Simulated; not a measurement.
# SiC5: one candidate of a structure search, part 2 of 4

The task: take a trial cell of SiC5 to zero force and stress.

DFT PBE, scalar-relativistic, plane waves, PAW.

## (4) Rough relaxation on the coarse mesh

File input.yaml:

```yaml
crystal:
  lattice:
    - [2.29799295, -3.98024055, 0.0]
    - [2.29799295, 3.98024055, 0.0]
    - [-1.5319953, 0.0, 4.33313707]
  atoms:
    - { symbol: Si, position: [0.5, 0.5, 0.0] }
    - { symbol: C, position: [0.83333333, 0.16666667, 0.0] }
    - { symbol: C, position: [0.0, 0.0, 0.5] }
    - { symbol: C, position: [0.16666667, 0.83333333, 0.0] }
    - { symbol: C, position: [0.33333333, 0.66666667, 0.5] }
    - { symbol: C, position: [0.66666667, 0.33333333, 0.5] }
basis:
  ecutwfc: 420
kpoints:
  mp_grid: { grid: [4, 4, 4] }
hamiltonian:
  xc: pbe
scf:
  occupations: { method: gaussian, width: 0.1 }
  lower_state_search: "off"
output:
  forces: true
  stress: true
  eigenvalues: true
relax:
  adjacent_minimum: "off"
  f_tol: 0.04
  max_steps: 70
  cell: { stress_tol: 0.4 }
```

Launch:

```bash
$ dft run input.yaml --threads 1 --pin off --max-ram 2560MiB --backend cpu --events-out ev --progress --plain --runs-dir out
```

The program printed:

```text
Warning: RAYON_NUM_THREADS=1 ignored (pool sized by the plan → 1); use --threads N
Engine: dft, x86_64-unknown-linux-gnu
Pseudopotentials: kind: paw
Pseudopotential: Si, paw, valence charge 4, recommended cutoff 420 eV (normal), Si.paw
Pseudopotential: C, paw, valence charge 4, recommended cutoff 420 eV (normal), C.paw
Functional definition: PBE
  parameter kappa = 0.804
  parameter beta = 0.06672455060314922
  exchange = pbe_x(kappa = kappa, mu = beta*pi^2/3)
  correlation = pbe_c(beta = beta)
Crystal: 6 atoms, lattice volume = 79.267 Å³
Basis set: ecut = 420 eV, 1553 PW (Γ), exchange–correlation on 64×64×64 points (8 copies of the dense FFT grid, shifted against one another)
Bands: 18, of which v1, the nominal top of the filled ones, is band 12 counted from 1 (11 counted from 0)
Symmetry: 4 space group operations
Space group: C2/m (ITA 12), of the structure as read, at distance tolerance 4.3e-5 Å
k-points: 24 of 64
Non-local potential: Si, projectors of the file, l = 0: 2, l = 1: 2, l = 2: 2
Non-local potential: C, projectors of the file, l = 0: 2, l = 1: 2, l = 2: 1
PAW form: soft (Blöchl's): semilocal exchange-correlation on the pseudo side does not see the compensation charge
PAW one-centre angular grid: Si, 110 points (default); XC on 64 Gauss nodes
PAW one-centre angular grid: C, 110 points (default); XC on 64 Gauss nodes
Initial density: superposition of atomic densities (neutral atoms: chi_scale 0, normalization atom), corrected by the library's trained network
Initial wavefunctions: pseudopotential atomic-orbital guess
Functional: x = pbe(κ = 0.804, μ = 0.2195149727645171), c = pbe(β = 0.06672455060314922)
SCF iter   1: F=—  HF=-1864.299961 eV  |F-HF|=—  |Δ(HF+E_count)|=         —  Δρ=5.05e-3  dr2=2.80e-2  ethr=1.77e-3  ⟨swp⟩=5.9  Hψ=2029  notcnv=0
preconditioner: auto → Kerker (q_TF=auto, 2.236 Å⁻¹)  [metal: Δε(μ)=0.017 eV  Ē_g=6.649 eV  σ=0.100 eV  W_gap=0.09  n_scr=16 (ndim 8)  ℏωp=20.4 eV  f_vac=0.000  D(μ)=6.56/eV (n_scr^D=76)]
SCF iter   2: F=—  HF=-1864.295797 eV  |F-HF|=—  |Δ(HF+E_count)|=   4.16e-3  Δρ=2.45e-3  dr2=6.33e-3  ethr=1.17e-4  ⟨swp⟩=1.0  Hψ=624  notcnv=0
SCF iter   3: F=—  HF=-1864.295244 eV  |F-HF|=—  |Δ(HF+E_count)|=   5.53e-4  Δρ=3.63e-4  dr2=1.14e-4  ethr=2.64e-5  ⟨swp⟩=2.2  Hψ=490  notcnv=0
SCF iter   4: F=—  HF=-1864.295234 eV  |F-HF|=—  |Δ(HF+E_count)|=   9.94e-6  Δρ=9.63e-5  dr2=1.04e-5  ethr=4.75e-7  ⟨swp⟩=2.5  Hψ=701  notcnv=0
SCF iter   5: F=—  HF=-1864.295226 eV  |F-HF|=—  |Δ(HF+E_count)|=   8.01e-6  Δρ=2.50e-5  dr2=4.36e-7  ethr=4.32e-8  ⟨swp⟩=2.4  Hψ=667  notcnv=0
SCF iter   6: F=-1864.295226 eV  HF=-1864.295226 eV  |F-HF|=6.41e-10  |Δ(HF+E_count)|=   2.01e-7  Δρ=4.58e-6  dr2=1.68e-8  ethr=4.17e-10  ⟨swp⟩=6.3  Hψ=1760  notcnv=0
SCF 1 converged in 6 iterations: F = -1864.295226 eV  dr2 = 1.68e-8
relax step   1: F+E_penalty+E_count = -1864.29522587 eV  Δ(F+E_penalty+E_count) = +0.000e0 eV  max|allowed force component| = 2.415e-1 eV/Å  Δτ_max = 0.0000 Å  P = -27.472 GPa  Ω = 79.267 Å³  (6 SCF iters, dr2 threshold 1.00e-7 eV, accepted)
Crystal: 6 atoms, lattice volume = 68.899 Å³
Basis set: ecut = 420 eV, 1363 PW (Γ), exchange–correlation on 64×64×64 points (8 copies of the dense FFT grid, shifted against one another)
Initial density: handed on by an earlier stage of this run
Initial wavefunctions: those handed on with the density
iter 1 solved again at ethr=1.19e-4 eV; its pass at ethr=3.10e-3 eV (dr2=2.85e-2 eV) is discarded
SCF iter   1: F=—  HF=-1866.112732 eV  |F-HF|=—  |Δ(HF+E_count)|=         —  Δρ=6.44e-3  dr2=2.78e-2  ethr=1.19e-4  ⟨swp⟩=1.0  Hψ=3202  notcnv=0
preconditioner: auto → Kerker (q_TF=auto, 2.289 Å⁻¹)  [metal: Δε(μ)=0.002 eV  Ē_g=7.219 eV  σ=0.100 eV  W_gap=0.01  n_scr=16 (ndim 8)  ℏωp=21.9 eV  f_vac=0.000  D(μ)=4.89/eV (n_scr^D=58)]
SCF iter   2: F=—  HF=-1866.108438 eV  |F-HF|=—  |Δ(HF+E_count)|=   4.29e-3  Δρ=3.48e-3  dr2=8.23e-3  ethr=1.16e-4  ⟨swp⟩=1.0  Hψ=432  notcnv=0
SCF iter   3: F=—  HF=-1866.106727 eV  |F-HF|=—  |Δ(HF+E_count)|=   1.71e-3  Δρ=4.75e-4  dr2=1.12e-4  ethr=3.43e-5  ⟨swp⟩=2.4  Hψ=655  notcnv=0
SCF iter   4: F=—  HF=-1866.106727 eV  |F-HF|=—  |Δ(HF+E_count)|=   2.22e-7  Δρ=6.26e-5  dr2=2.08e-6  ethr=4.66e-7  ⟨swp⟩=2.7  Hψ=746  notcnv=0
iter 5 did not close the SCF: its close was put off for the readings that it lacked (scf_convergence_deferred on its scf_iter line)
SCF iter   5: F=-1866.106727 eV  HF=-1866.106727 eV  |F-HF|=5.76e-8  |Δ(HF+E_count)|=   5.21e-7  Δρ=1.29e-5  dr2=1.62e-7  ethr=8.66e-9  ⟨swp⟩=2.1  Hψ=731  notcnv=0
SCF iter   6: F=-1866.106727 eV  HF=-1866.106727 eV  |F-HF|=4.84e-10  |Δ(HF+E_count)|=   1.17e-9  Δρ=1.65e-6  dr2=1.87e-9  ethr=6.77e-10  ⟨swp⟩=2.2  Hψ=1472  notcnv=0
SCF 2 converged in 6 iterations: F = -1866.106727 eV  dr2 = 1.87e-9
relax step   2: F+E_penalty+E_count = -1866.10672745 eV  Δ(F+E_penalty+E_count) = -1.812e0 eV  max|allowed force component| = 4.037e-1 eV/Å  Δτ_max = 0.0110 Å  P = -26.967 GPa  Ω = 68.899 Å³  energy of the carried Pulay correction = +1.684e-2 eV  (6 SCF iters, dr2 threshold 6.00e-7 eV, accepted)
Crystal: 6 atoms, lattice volume = 60.674 Å³
Basis set: ecut = 420 eV, 1161 PW (Γ), exchange–correlation on 64×64×64 points (8 copies of the dense FFT grid, shifted against one another)
iter 1 solved again at ethr=1.37e-4 eV; its pass at ethr=3.10e-3 eV (dr2=3.28e-2 eV) is discarded
SCF iter   1: F=—  HF=-1867.544317 eV  |F-HF|=—  |Δ(HF+E_count)|=         —  Δρ=7.75e-3  dr2=3.20e-2  ethr=1.37e-4  ⟨swp⟩=1.0  Hψ=3197  notcnv=0
preconditioner: auto → Kerker (q_TF=auto, 2.338 Å⁻¹)  [metal: Δε(μ)=0.028 eV  Ē_g=7.809 eV  σ=0.100 eV  W_gap=0.15  n_scr=12 (ndim 8)  ℏωp=23.4 eV  f_vac=0.000  D(μ)=3.45/eV (n_scr^D=36)]
SCF iter   2: F=—  HF=-1867.539364 eV  |F-HF|=—  |Δ(HF+E_count)|=   4.95e-3  Δρ=4.31e-3  dr2=9.92e-3  ethr=1.33e-4  ⟨swp⟩=1.0  Hψ=432  notcnv=0
SCF iter   3: F=—  HF=-1867.537208 eV  |F-HF|=—  |Δ(HF+E_count)|=   2.16e-3  Δρ=5.33e-4  dr2=1.16e-4  ethr=4.13e-5  ⟨swp⟩=2.8  Hψ=729  notcnv=0
SCF iter   4: F=—  HF=-1867.537216 eV  |F-HF|=—  |Δ(HF+E_count)|=   7.91e-6  Δρ=6.33e-5  dr2=1.61e-6  ethr=4.84e-7  ⟨swp⟩=2.2  Hψ=732  notcnv=0
iter 5 did not close the SCF: its close was put off for the readings that it lacked (scf_convergence_deferred on its scf_iter line)
SCF iter   5: F=-1867.537217 eV  HF=-1867.537217 eV  |F-HF|=2.48e-8  |Δ(HF+E_count)|=   5.61e-7  Δρ=1.23e-5  dr2=1.03e-7  ethr=6.71e-9  ⟨swp⟩=2.0  Hψ=723  notcnv=0
SCF iter   6: F=-1867.537217 eV  HF=-1867.537217 eV  |F-HF|=3.58e-10  |Δ(HF+E_count)|=   5.20e-9  Δρ=1.63e-6  dr2=1.41e-9  ethr=4.30e-10  ⟨swp⟩=2.2  Hψ=1471  notcnv=0
SCF 3 converged in 6 iterations: F = -1867.537217 eV  dr2 = 1.41e-9
relax step   3: F+E_penalty+E_count = -1867.53721663 eV  Δ(F+E_penalty+E_count) = -1.430e0 eV  max|allowed force component| = 6.718e-1 eV/Å  Δτ_max = 0.0295 Å  P = -24.220 GPa  Ω = 60.674 Å³  energy of the carried Pulay correction = +3.198e-2 eV  (6 SCF iters, dr2 threshold 6.00e-7 eV, accepted)
[... from here on, the SCF cycles and remarks between the steps are left out ...]
relax step   4: F+E_penalty+E_count = -1868.60126839 eV  Δ(F+E_penalty+E_count) = -1.064e0 eV  max|allowed force component| = 9.408e-1 eV/Å  Δτ_max = 0.0493 Å  P = -17.987 GPa  Ω = 54.328 Å³  energy of the carried Pulay correction = +4.494e-2 eV  (6 SCF iters, dr2 threshold 6.00e-7 eV, accepted)
relax step   5: F+E_penalty+E_count = -1869.45542529 eV  Δ(F+E_penalty+E_count) = -8.542e-1 eV  max|allowed force component| = 1.766e0 eV/Å  Δτ_max = 0.1169 Å  P = -10.016 GPa  Ω = 50.152 Å³  energy of the carried Pulay correction = +5.415e-2 eV  (6 SCF iters, dr2 threshold 6.00e-7 eV, accepted)
relax step   6: F+E_penalty+E_count = -1870.71040459 eV  Δ(F+E_penalty+E_count) = -1.255e0 eV  max|allowed force component| = 2.837e0 eV/Å  Δτ_max = 0.1817 Å  P = +1.483 GPa  Ω = 46.576 Å³  energy of the carried Pulay correction = +6.253e-2 eV  (6 SCF iters, dr2 threshold 6.00e-7 eV, accepted)
relax step   7: F+E_penalty+E_count = -1871.23949538 eV  Δ(F+E_penalty+E_count) = -5.291e-1 eV  max|allowed force component| = 4.326e0 eV/Å  Δτ_max = 0.1852 Å  P = +27.344 GPa  Ω = 44.065 Å³  energy of the carried Pulay correction = +6.869e-2 eV  (6 SCF iters, dr2 threshold 6.00e-7 eV, accepted)
relax step   8: F+E_penalty+E_count = -1872.08702153 eV  Δ(F+E_penalty+E_count) = -8.475e-1 eV  max|allowed force component| = 2.799e-1 eV/Å  Δτ_max = 0.0534 Å  P = +4.479 GPa  Ω = 47.168 Å³  energy of the carried Pulay correction = +6.111e-2 eV  (6 SCF iters, dr2 threshold 6.00e-7 eV, accepted)
relax step   9: F+E_penalty+E_count = -1872.92395293 eV  Δ(F+E_penalty+E_count) = -8.369e-1 eV  max|allowed force component| = 4.170e-1 eV/Å  Δτ_max = 0.0208 Å  P = +1.760 GPa  Ω = 48.185 Å³  energy of the carried Pulay correction = +5.870e-2 eV  (6 SCF iters, dr2 threshold 6.00e-7 eV, accepted)
relax step  10: F+E_penalty+E_count = -1873.92115060 eV  Δ(F+E_penalty+E_count) = -9.972e-1 eV  max|allowed force component| = 1.032e0 eV/Å  Δτ_max = 0.0132 Å  P = -0.399 GPa  Ω = 48.715 Å³  energy of the carried Pulay correction = +5.746e-2 eV  (6 SCF iters, dr2 threshold 6.00e-7 eV, accepted)
relax step  11: F+E_penalty+E_count = -1874.98468442 eV  Δ(F+E_penalty+E_count) = -1.064e0 eV  max|allowed force component| = 1.437e0 eV/Å  Δτ_max = 0.0715 Å  P = +4.827 GPa  Ω = 47.387 Å³  energy of the carried Pulay correction = +6.059e-2 eV  (7 SCF iters, dr2 threshold 6.00e-7 eV, accepted)
relax step  12: F+E_penalty+E_count = -1875.51310009 eV  Δ(F+E_penalty+E_count) = -5.284e-1 eV  max|allowed force component| = 8.513e-1 eV/Å  Δτ_max = 0.0298 Å  P = +3.481 GPa  Ω = 48.689 Å³  energy of the carried Pulay correction = +5.752e-2 eV  (6 SCF iters, dr2 threshold 6.00e-7 eV, accepted)
relax step  13: F+E_penalty+E_count = -1875.89811110 eV  Δ(F+E_penalty+E_count) = -3.850e-1 eV  max|allowed force component| = 2.964e-1 eV/Å  Δτ_max = 0.0333 Å  P = +4.107 GPa  Ω = 49.497 Å³  energy of the carried Pulay correction = +5.565e-2 eV  (6 SCF iters, dr2 threshold 6.00e-7 eV, accepted)
relax step  14: F+E_penalty+E_count = -1876.32908081 eV  Δ(F+E_penalty+E_count) = -4.310e-1 eV  max|allowed force component| = 4.706e-1 eV/Å  Δτ_max = 0.0110 Å  P = +6.219 GPa  Ω = 48.888 Å³  energy of the carried Pulay correction = +5.706e-2 eV  (6 SCF iters, dr2 threshold 6.00e-7 eV, accepted)
relax step  15: F+E_penalty+E_count = -1876.74345116 eV  Δ(F+E_penalty+E_count) = -4.144e-1 eV  max|allowed force component| = 7.077e-1 eV/Å  Δτ_max = 0.0500 Å  P = -0.840 GPa  Ω = 48.791 Å³  energy of the carried Pulay correction = +5.729e-2 eV  (6 SCF iters, dr2 threshold 6.00e-7 eV, accepted)
relax step  16: F+E_penalty+E_count = -1876.76846660 eV  Δ(F+E_penalty+E_count) = -2.502e-2 eV  max|allowed force component| = 2.924e-1 eV/Å  Δτ_max = 0.0268 Å  P = +3.178 GPa  Ω = 46.881 Å³  energy of the carried Pulay correction = +6.179e-2 eV  (6 SCF iters, dr2 threshold 6.00e-7 eV, accepted)
relax step  17: F+E_penalty+E_count = -1876.82481956 eV  Δ(F+E_penalty+E_count) = -5.635e-2 eV  max|allowed force component| = 1.094e-1 eV/Å  Δτ_max = 0.0174 Å  P = +0.281 GPa  Ω = 47.811 Å³  energy of the carried Pulay correction = +5.958e-2 eV  (6 SCF iters, dr2 threshold 6.00e-7 eV, accepted)
relax step  18: F+E_penalty+E_count = -1876.82820010 eV  Δ(F+E_penalty+E_count) = -3.381e-3 eV  max|allowed force component| = 1.663e-2 eV/Å  Δτ_max = 0.0065 Å  P = +0.118 GPa  Ω = 47.777 Å³  energy of the carried Pulay correction = +5.966e-2 eV  (6 SCF iters, dr2 threshold 6.00e-7 eV, accepted)
relax step  19: F+E_penalty+E_count = -1876.82832866 eV  Δ(F+E_penalty+E_count) = -1.286e-4 eV  max|allowed force component| = 7.170e-3 eV/Å  Δτ_max = 0.0010 Å  P = +0.015 GPa  Ω = 47.785 Å³  energy of the carried Pulay correction = +5.964e-2 eV  (6 SCF iters, dr2 threshold 5.08e-7 eV, accepted)
relax step  20: F+E_penalty+E_count = -1876.89087515 eV  Δ(F+E_penalty+E_count) = -6.255e-2 eV  max|allowed force component| = 5.379e-3 eV/Å  Δτ_max = 0.0000 Å  P = +1.104 GPa  Ω = 47.785 Å³  stress off target by 3.58e0 GPa  SCF on the basis re-selected at this cell (its energy is not comparable with the rows above)  (6 SCF iters)
relax step  21: F+E_penalty+E_count = -1876.89728096 eV  Δ(F+E_penalty+E_count) = -6.406e-3 eV  max|allowed force component| = 7.745e-2 eV/Å  Δτ_max = 0.0001 Å  P = +0.376 GPa  Ω = 48.115 Å³  energy of the carried Pulay correction = -1.033e-3 eV  (6 SCF iters, dr2 threshold 6.00e-7 eV, accepted)
relax step  22: F+E_penalty+E_count = -1876.89720627 eV  Δ(F+E_penalty+E_count) = +7.469e-5 eV  max|allowed force component| = 3.389e-2 eV/Å  Δτ_max = 0.0020 Å  P = -0.093 GPa  Ω = 48.210 Å³  energy of the carried Pulay correction = -1.346e-3 eV  (6 SCF iters, dr2 threshold 6.00e-7 eV, accepted)
iter 1 solved again at ethr=7.46e-7 eV; its pass at ethr=3.10e-3 eV (dr2=1.79e-4 eV) is discarded
SCF iter   1: F=—  HF=-1876.898985 eV  |F-HF|=—  |Δ(HF+E_count)|=         —  Δρ=8.98e-5  dr2=5.15e-7  ethr=7.46e-7  ⟨swp⟩=2.8  Hψ=3349  notcnv=0
preconditioner: auto → none  [metal: Δε(μ)=0.095 eV  Ē_g=10.925 eV  σ=0.100 eV  W_gap=0.50  n_scr=8 (ndim 8)  ℏωp=26.2 eV  f_vac=0.000  D(μ)=1.09/eV (n_scr^D=8)]
SCF iter   2: F=—  HF=-1876.898979 eV  |F-HF|=—  |Δ(HF+E_count)|=   6.04e-6  Δρ=4.54e-5  dr2=1.18e-7  ethr=2.15e-9  ⟨swp⟩=2.2  Hψ=727  notcnv=0
iter 3 did not close the SCF: its close was put off for the readings that it lacked (scf_convergence_deferred on its scf_iter line)
SCF iter   3: F=-1876.898980 eV  HF=-1876.898980 eV  |F-HF|=1.92e-9  |Δ(HF+E_count)|=   6.43e-7  Δρ=3.13e-6  dr2=1.45e-9  ethr=4.90e-10  ⟨swp⟩=2.0  Hψ=720  notcnv=0
iter 4 did not close the SCF: its close was put off for the readings that it lacked (scf_convergence_deferred on its scf_iter line)
SCF iter   4: F=-1876.898980 eV  HF=-1876.898980 eV  |F-HF|=1.02e-11  |Δ(HF+E_count)|=   2.27e-9  Δρ=5.78e-7  dr2=8.04e-11  ethr=6.02e-12  ⟨swp⟩=2.0  Hψ=701  notcnv=0
iter 5 did not close the SCF: its close was put off for the readings that it lacked (scf_convergence_deferred on its scf_iter line)
SCF iter   5: F=-1876.898980 eV  HF=-1876.898980 eV  |F-HF|=9.09e-13  |Δ(HF+E_count)|=  3.48e-11  Δρ=1.15e-7  dr2=3.02e-12  ethr=1.00e-12  ⟨swp⟩=2.2  Hψ=687  notcnv=0
SCF iter   6: F=-1876.898980 eV  HF=-1876.898980 eV  |F-HF|=0.00e0  |Δ(HF+E_count)|=  1.82e-12  Δρ=2.30e-8  dr2=9.44e-14  ethr=1.00e-12  ⟨swp⟩=1.1  Hψ=962  notcnv=0
SCF 23 converged in 6 iterations: F = -1876.898980 eV  dr2 = 9.44e-14
relax step  23: F+E_penalty+E_count = -1876.89898010 eV  Δ(F+E_penalty+E_count) = -1.774e-3 eV  max|allowed force component| = 3.369e-2 eV/Å  Δτ_max = 0.0000 Å  P = -0.033 GPa  Ω = 48.210 Å³  stress off target by 1.88e-1 GPa  SCF on the basis re-selected at this cell (its energy is not comparable with the rows above)  (6 SCF iters)
basis re-selected at this cell: Δ(F+E_penalty+E_count) = -1.774e-3 eV, ΔP = +0.060 GPa vs the last step (what re-selecting the basis moved, of the pressure what is left beyond the Pulay correction that the steps carried, after the strain that the cell walked since its last selection, with what the two solves' SCF thresholds leave and, on support functions, any second-order correction that the steps lacked; it is no measure of the basis error at this ecutwfc). This SCF's stress stands 1.88e-1 GPa from its target on what of the cell is left free (relax.cell.stress_tol is 4.00e-1 GPa) and its largest allowed force component is 3.37e-2 eV/Å (relax.f_tol is 4.00e-2 eV/Å): within both
SCF converged after 6 iterations
Free energy (F): -1876.898980 eV
Harris-Foulkes:  -1876.898980 eV  (|F-HF|=0.00e0)
Internal energy: -1876.893529 eV  (E = F + TS)
E sigma→0 (E₀):  -1876.896254 eV
Entropy (-TS):   -0.005452 eV (-0.909 meV/atom)
Fermi energy:    10.645289 eV
--- Per-component energies (eV) ---
  E_band       = 72.772099
  E_kinetic    = 470.729582
  E_local      = -349.975110  (includes V_loc(G=0)·N_el)
  E_nonlocal   = 162.343076
  E_hartree    = 80.372413
  E_xc         = -292.339527
  E_vxc        = -340.504799  (∫ρ·V_xc dr)
  E_paw        = -1004.880647  (= ΣΔE_a)
  E_vpaw       = -30.565507  (= ΣTr[D̂ρ^β])
  E_aug_tail   = 0.000031  (compensation charges beyond the density's cutoff)
  E_ewald      = -943.143347
  E_smearing   = -0.005452  (= −TS)
  E_closure    = 0.000000  (closes the sum)
  Σ components = -1876.898980   (vs F -1876.898980, Δ=0.00e0)
--- Forces (eV/Å), atoms counted from 1 ---
  atom   1  Si     0.00000000     0.00000000     0.00000000
  atom   2  C      0.00000000    -0.00491714     0.00000000
  atom   3  C      0.00000000     0.00000000     0.00000000
  atom   4  C     -0.00000000     0.00491714    -0.00000000
  atom   5  C      0.00000000    -0.03369370     0.00000000
  atom   6  C     -0.00000000     0.03369370    -0.00000000
  max |Σ_I F_I| component: 1.58e-30 eV/Å
--- Stress (GPa, compression-positive) ---
        0.101111       0.000000      -0.150189
        0.000000      -0.128070       0.000000
       -0.150188       0.000000      -0.071570
  P = ⅓ Tr σ = -0.0328 GPa (-0.328 kbar)
--- Band table (eV; the first three rows and the last of 24) ---
  k-point 0: bands = ["-7.9627", "-1.1475", "-0.4967", "0.3099", "2.6088", "3.0119", "4.0653", "4.6029", "6.5310", "7.3003", "8.1610", "9.5842", "12.0488", "12.7950", "13.8948", "13.9845", "14.3627", "15.5235"]
  k-point 1: bands = ["-7.2814", "-2.1096", "-0.2453", "0.1127", "2.8819", "3.5504", "4.4640", "4.9076", "5.1219", "5.1503", "7.7546", "10.5807", "11.6430", "12.0343", "12.1469", "14.4258", "15.1679", "16.1263"]
  k-point 2: bands = ["-5.7913", "-4.5060", "0.4859", "1.7295", "2.1304", "3.1447", "3.8770", "4.3136", "5.9404", "5.9899", "6.2024", "8.3154", "9.5613", "10.4297", "15.0588", "16.4217", "16.9494", "17.5767"]
  k-point 23: bands = ["-5.0416", "-2.5029", "-1.5260", "-0.5513", "-0.1042", "0.8196", "3.6059", "4.6549", "5.8289", "8.3994", "9.3460", "10.4840", "13.1440", "14.5546", "14.7840", "15.0052", "15.5459", "17.0166"]
--- Relaxed structure (21 steps of the walk, 21 accepted, 2 SCFs on fresh bases) ---
  F+E_penalty+E_count = -1876.89898010 eV   max|allowed force component| = 3.369e-2 eV/Å   (the final SCF, on the basis selected at the relaxed cell)
  cell:  # Å, volume = 48.2099 Å³
    - [1.97651916716548, -3.499594915684668, -0.771004304446193]
    - [1.9765191671654805, 3.499594915684668, -0.7710043044461927]
    - [-2.7714991062887266, -5.170270003167289e-17, 4.565985330596691]
  atoms:
    - { symbol: Si, position: [0.5, 0.5, 0.0] }
    - { symbol: C, position: [0.793910564792478, 0.20608943520752226, 0.0] }
    - { symbol: C, position: [0.0, 0.0, 0.5] }
    - { symbol: C, position: [0.20608943520752226, 0.793910564792478, 0.0] }
    - { symbol: C, position: [0.39722889259234506, 0.6027711074076552, 0.5000000000000001] }
    - { symbol: C, position: [0.6027711074076552, 0.3972288925923451, 0.5000000000000001] }
```

Wall time 1.8 min (1 thread of Intel Xeon at 2.50GHz (Skylake/Cascade Lake), shared host); peak memory 0.37 GiB.

Relaxation path:

```csv
step,E - E(step 1) (eV/cell),largest force component (eV/Å),pressure (GPa),volume (Å³)
1,0.0000,0.2415,-27.47,79.27
2,-1.8115,0.4037,-26.97,68.90
3,-3.2420,0.6718,-24.22,60.67
4,-4.3060,0.9408,-17.99,54.33
5,-5.1602,1.7662,-10.02,50.15
6,-6.4152,2.8369,1.48,46.58
7,-6.9443,4.3260,27.34,44.06
8,-7.7918,0.2799,4.48,47.17
9,-8.6287,0.4170,1.76,48.19
10,-9.6259,1.0320,-0.40,48.72
11,-10.6895,1.4370,4.83,47.39
12,-11.2179,0.8513,3.48,48.69
13,-11.6029,0.2964,4.11,49.50
14,-12.0339,0.4706,6.22,48.89
15,-12.4482,0.7077,-0.84,48.79
16,-12.4732,0.2924,3.18,46.88
17,-12.5296,0.1094,0.28,47.81
18,-12.5330,0.0166,0.12,47.78
19,-12.5331,0.0072,0.02,47.79
20,-12.5956,0.0054,1.10,47.79
21,-12.6021,0.0774,0.38,48.11
22,-12.6020,0.0339,-0.09,48.21
23,-12.6038,0.0337,-0.03,48.21
```

Step 1 is the start. Steps 20, 23 each repeat the geometry before them on a plane-wave basis chosen anew, so the energy can jump there without any move.

Lengths and angles in the start's conventional setting:

|  | before | after | change |
| --- | --- | --- | --- |
| a (Å) | 4.596 | 4.243 | -7.7 % |
| b (Å) | 7.960 | 6.999 | -12.1 % |
| c (Å) | 4.596 | 5.341 | +16.2 % |
| β (°) | 109.47 | 142.57 | +30.2 % |
| volume (Å³/atom) | 13.21 | 8.03 | -39.2 % |
| shortest distance (Å) | 2.653 | 1.439 | -45.8 % |
| space group (0.01 Å) | C2/m | Cmmm | changed |

Forces and stress were held to the start's 4 operations: a distortion of lower symmetry was not tested.

(Part 2 of 4 ends here.)
